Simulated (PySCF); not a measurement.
# CH5FOSi: core binding energies at several levels of theory, part 3 of 3

PySCF 2.14.0. Atoms count from 0. The steps go on from the part before.

## 10. Core holes by ΔSCF: SCAN, non-relativistic

What the job is given:

```
{"job": {"kind": "xps", "x2c": false}, "charge": 0, "multiplicity": 1}
C     -1.403256    -0.061069    -0.665947
O     -0.151863     0.572251    -0.690250
Si     1.226380     0.007352     0.003072
F      1.775034    -1.286586    -0.807357
H     -2.178911     0.677316    -0.917453
H     -1.638263    -0.479838     0.330029
H     -1.452791    -0.879370    -1.404082
H      2.233989     1.086617    -0.095603
H      0.964890    -0.449793     1.396318
```

Level: delta-SCF UKS SCAN, pcX-2 on the ionised atom, pcseg-1 elsewhere, non-relativistic.

Standard output:

```text
ground state, core basis on atom 0 (C), 116 functions
  cycle   1  E = -505.54861933  |g| = 7.45e-01
  cycle   2  E = -505.27795339  |g| = 1.42e+00
  cycle   3  E = -505.64708761  |g| = 9.69e-02
  cycle   4  E = -505.64811099  |g| = 7.33e-02
  cycle   5  E = -505.64899424  |g| = 1.31e-02
  cycle   6  E = -505.64902122  |g| = 3.82e-03
  cycle   7  E = -505.64902434  |g| = 1.00e-03
  cycle   8  E = -505.64902520  |g| = 1.19e-04
  E(ground) = -505.68040662 Eh
hole in C 1s of atom 0
  cycle   1  E = -494.34923583  |g| = 1.49e+00
  cycle   2  E = -492.83371807  |g| = 2.20e+00
  cycle   3  E = -494.77825168  |g| = 5.13e-01
  cycle   4  E = -494.83611672  |g| = 3.98e-01
  cycle   5  E = -494.88978651  |g| = 9.41e-02
  cycle   6  E = -494.89286361  |g| = 2.71e-02
  cycle   7  E = -494.89307840  |g| = 1.39e-02
  cycle   8  E = -494.89315016  |g| = 3.53e-03
  cycle   9  E = -494.89316036  |g| = 1.39e-03
  cycle  10  E = -494.89316304  |g| = 4.60e-04
  E(ion) = -494.92365216 Eh   <S^2> = 0.7712   hole on atom = 1.000   binding energy = 292.706 eV
ground state, core basis on atom 1 (O), 116 functions
  cycle   1  E = -505.67982072  |g| = 6.27e-02
  cycle   2  E = -505.67916777  |g| = 7.26e-02
  cycle   3  E = -505.68000965  |g| = 2.75e-02
  cycle   4  E = -505.68012777  |g| = 5.30e-03
  cycle   5  E = -505.68013753  |g| = 1.35e-03
  cycle   6  E = -505.68013762  |g| = 3.06e-04
  E(ground) = -505.70930053 Eh
hole in O 1s of atom 1
  cycle   1  E = -485.07999464  |g| = 2.22e+00
  cycle   2  E = -484.63186977  |g| = 2.20e+00
  cycle   3  E = -485.84587008  |g| = 4.26e-01
  cycle   4  E = -485.87437887  |g| = 2.71e-01
  cycle   5  E = -485.89683315  |g| = 6.51e-02
  cycle   6  E = -485.89820546  |g| = 9.35e-03
  cycle   7  E = -485.89823740  |g| = 4.02e-03
  cycle   8  E = -485.89824476  |g| = 9.31e-04
  cycle   9  E = -485.89824542  |g| = 1.84e-04
  E(ion) = -485.92821642 Eh   <S^2> = 0.7616   hole on atom = 1.000   binding energy = 538.271 eV
ground state, core basis on atom 2 (Si), 127 functions
  cycle   1  E = -505.69916355  |g| = 8.67e-02
  cycle   2  E = -505.69663531  |g| = 1.45e-01
  cycle   3  E = -505.70042121  |g| = 1.47e-02
  cycle   4  E = -505.70046126  |g| = 4.95e-03
  cycle   5  E = -505.70046284  |g| = 2.38e-03
  cycle   6  E = -505.70046599  |g| = 3.44e-04
  E(ground) = -505.69143247 Eh
hole in Si 1s of atom 2
  cycle   1  E = -436.89216036  |g| = 4.32e+00
  cycle   2  E = -436.99368505  |g| = 2.16e+00
  cycle   3  E = -437.48090846  |g| = 1.00e+00
  cycle   4  E = -437.85317733  |g| = 4.28e-01
  cycle   5  E = -437.91232142  |g| = 1.11e-01
  cycle   6  E = -437.91698825  |g| = 4.98e-02
  cycle   7  E = -437.91761537  |g| = 2.77e-02
  cycle   8  E = -437.91786945  |g| = 6.16e-03
  cycle   9  E = -437.91788581  |g| = 1.32e-03
  cycle  10  E = -437.91788721  |g| = 2.98e-04
  E(ion) = -437.91643690 Eh   <S^2> = 0.7522   hole on atom = 1.000   binding energy = 1844.252 eV
hole in Si 2p of atom 2
  cycle   1  E = -501.39065531  |g| = 1.23e+00
  cycle   2  E = -501.29961641  |g| = 1.11e+00
  cycle   3  E = -501.61109424  |g| = 4.60e-01
  cycle   4  E = -501.68881136  |g| = 1.21e-01
  cycle   5  E = -501.69333267  |g| = 4.48e-02
  cycle   6  E = -501.69385376  |g| = 2.88e-02
  cycle   7  E = -501.69413751  |g| = 6.77e-03
  cycle   8  E = -501.69415239  |g| = 2.42e-03
  cycle   9  E = -501.69415672  |g| = 2.63e-04
  E(ion) = -501.69636797 Eh   <S^2> = 0.7520   hole on atom = 1.003   binding energy = 108.711 eV
  2p3/2 = 108.550 eV   2p1/2 = 109.171 eV
ground state, core basis on atom 3 (F), 116 functions
  cycle   1  E = -505.68930855  |g| = 7.10e-02
  cycle   2  E = -505.68880927  |g| = 7.76e-02
  cycle   3  E = -505.68954938  |g| = 2.99e-02
  cycle   4  E = -505.68967350  |g| = 5.16e-03
  cycle   5  E = -505.68967883  |g| = 1.83e-03
  cycle   6  E = -505.68967776  |g| = 2.57e-04
  E(ground) = -505.72418060 Eh
hole in F 1s of atom 3
  cycle   1  E = -479.37560901  |g| = 2.57e+00
  cycle   2  E = -479.33020767  |g| = 2.12e+00
  cycle   3  E = -480.19737480  |g| = 4.28e-01
  cycle   4  E = -480.16680417  |g| = 4.87e-01
  cycle   5  E = -480.26044222  |g| = 3.83e-02
  cycle   6  E = -480.26101950  |g| = 1.00e-02
  cycle   7  E = -480.26106420  |g| = 3.87e-03
  cycle   8  E = -480.26107253  |g| = 9.64e-04
  cycle   9  E = -480.26107276  |g| = 2.37e-04
  E(ion) = -480.30131361 Eh   <S^2> = 0.7566   hole on atom = 1.000   binding energy = 691.791 eV
```

Run time: 15 s. Hardware: 1 thread of Arm Neoverse V1, shared host; peak memory 0.46 GiB.

The holes in one table. −ε is the ground-state orbital energy:

```tsv
hole	stands for	environment	ΔSCF (eV; 2p as the shell's mean)	−ε (eV)	⟨S²⟩
C1s on C0	C0	methyl carbon bonded to O	292.71	275.2	0.771
O1s on O1	O1	oxygen bonded to C, Si	538.27	516.6	0.762
Si1s on Si2	Si2	silicon bonded to F, O, 2 H	1844.25	1790.6	0.752
Si2p on Si2	Si2	silicon bonded to F, O, 2 H	108.76	97.4	0.752
F1s on F3	F3	fluorine bonded to Si	691.79	665.7	0.757
```

With the spin-orbit splitting: Si2 2p3/2 108.55, 2p1/2 109.17 eV. The table gives each 2p level as the mean over the whole 2p shell (two parts 2p3/2, one part 2p1/2), which differs a little from the single hole in the log.

## 11. Outcome

The summary covers parts 1 to 3.

| quantity | value |
| --- | --- |
| point group | C1 |
| rotational constants (main isotopes) | 12.77, 3.75, 3.22 GHz |
| C1s binding energies, SCAN/pcX-2 | C0 292.81 eV |
| O1s binding energies, SCAN/pcX-2 | O1 538.65 eV |
| Si1s binding energies, SCAN/pcX-2 | Si2 1848.60 eV |
| Si2p binding energies, SCAN/pcX-2 | Si2 108.71 eV |
| F1s binding energies, SCAN/pcX-2 | F3 692.43 eV |
| C1s binding energies, B3LYP/pcX-2 | C0 292.87 eV |
| O1s binding energies, B3LYP/pcX-2 | O1 538.40 eV |
| Si1s binding energies, B3LYP/pcX-2 | Si2 1847.32 eV |
| Si2p binding energies, B3LYP/pcX-2 | Si2 108.78 eV |
| F1s binding energies, B3LYP/pcX-2 | F3 692.13 eV |
| C1s binding energies, PBE0/pcX-2 | C0 292.27 eV |
| O1s binding energies, PBE0/pcX-2 | O1 537.94 eV |
| Si1s binding energies, PBE0/pcX-2 | Si2 1846.44 eV |
| Si2p binding energies, PBE0/pcX-2 | Si2 108.42 eV |
| F1s binding energies, PBE0/pcX-2 | F3 691.49 eV |
| C1s binding energies, PBE/pcX-2 | C0 291.83 eV |
| O1s binding energies, PBE/pcX-2 | O1 537.67 eV |
| Si1s binding energies, PBE/pcX-2 | Si2 1845.15 eV |
| Si2p binding energies, PBE/pcX-2 | Si2 107.94 eV |
| F1s binding energies, PBE/pcX-2 | F3 691.23 eV |
| C1s binding energies, HF/pcX-2 | C0 292.81 eV |
| O1s binding energies, HF/pcX-2 | O1 537.88 eV |
| Si1s binding energies, HF/pcX-2 | Si2 1849.84 eV |
| Si2p binding energies, HF/pcX-2 | Si2 108.47 eV |
| F1s binding energies, HF/pcX-2 | F3 691.66 eV |
| C1s binding energies, SCAN/pcX-1 | C0 292.82 eV |
| O1s binding energies, SCAN/pcX-1 | O1 538.75 eV |
| Si1s binding energies, SCAN/pcX-1 | Si2 1848.80 eV |
| Si2p binding energies, SCAN/pcX-1 | Si2 109.02 eV |
| F1s binding energies, SCAN/pcX-1 | F3 692.63 eV |
| C1s binding energies, SCAN/def2-TZVP | C0 293.19 eV |
| O1s binding energies, SCAN/def2-TZVP | O1 539.34 eV |
| Si1s binding energies, SCAN/def2-TZVP | Si2 1852.49 eV |
| Si2p binding energies, SCAN/def2-TZVP | Si2 109.00 eV |
| F1s binding energies, SCAN/def2-TZVP | F3 693.19 eV |
| C1s binding energies, SCAN/pcX-2, non-relativistic | C0 292.71 eV |
| O1s binding energies, SCAN/pcX-2, non-relativistic | O1 538.27 eV |
| Si1s binding energies, SCAN/pcX-2, non-relativistic | Si2 1844.25 eV |
| Si2p binding energies, SCAN/pcX-2, non-relativistic | Si2 108.76 eV |
| F1s binding energies, SCAN/pcX-2, non-relativistic | F3 691.79 eV |

What this shows: Single values in the summary come from the first run of each kind that ended normally (SCAN/pcX-2), which need not be the best level. The optimisation took 11 steps and gained 0.141 eV; among the close pairs (by a distance rule), O1–Si2 changed most, from 1.592 to 1.643 Å.
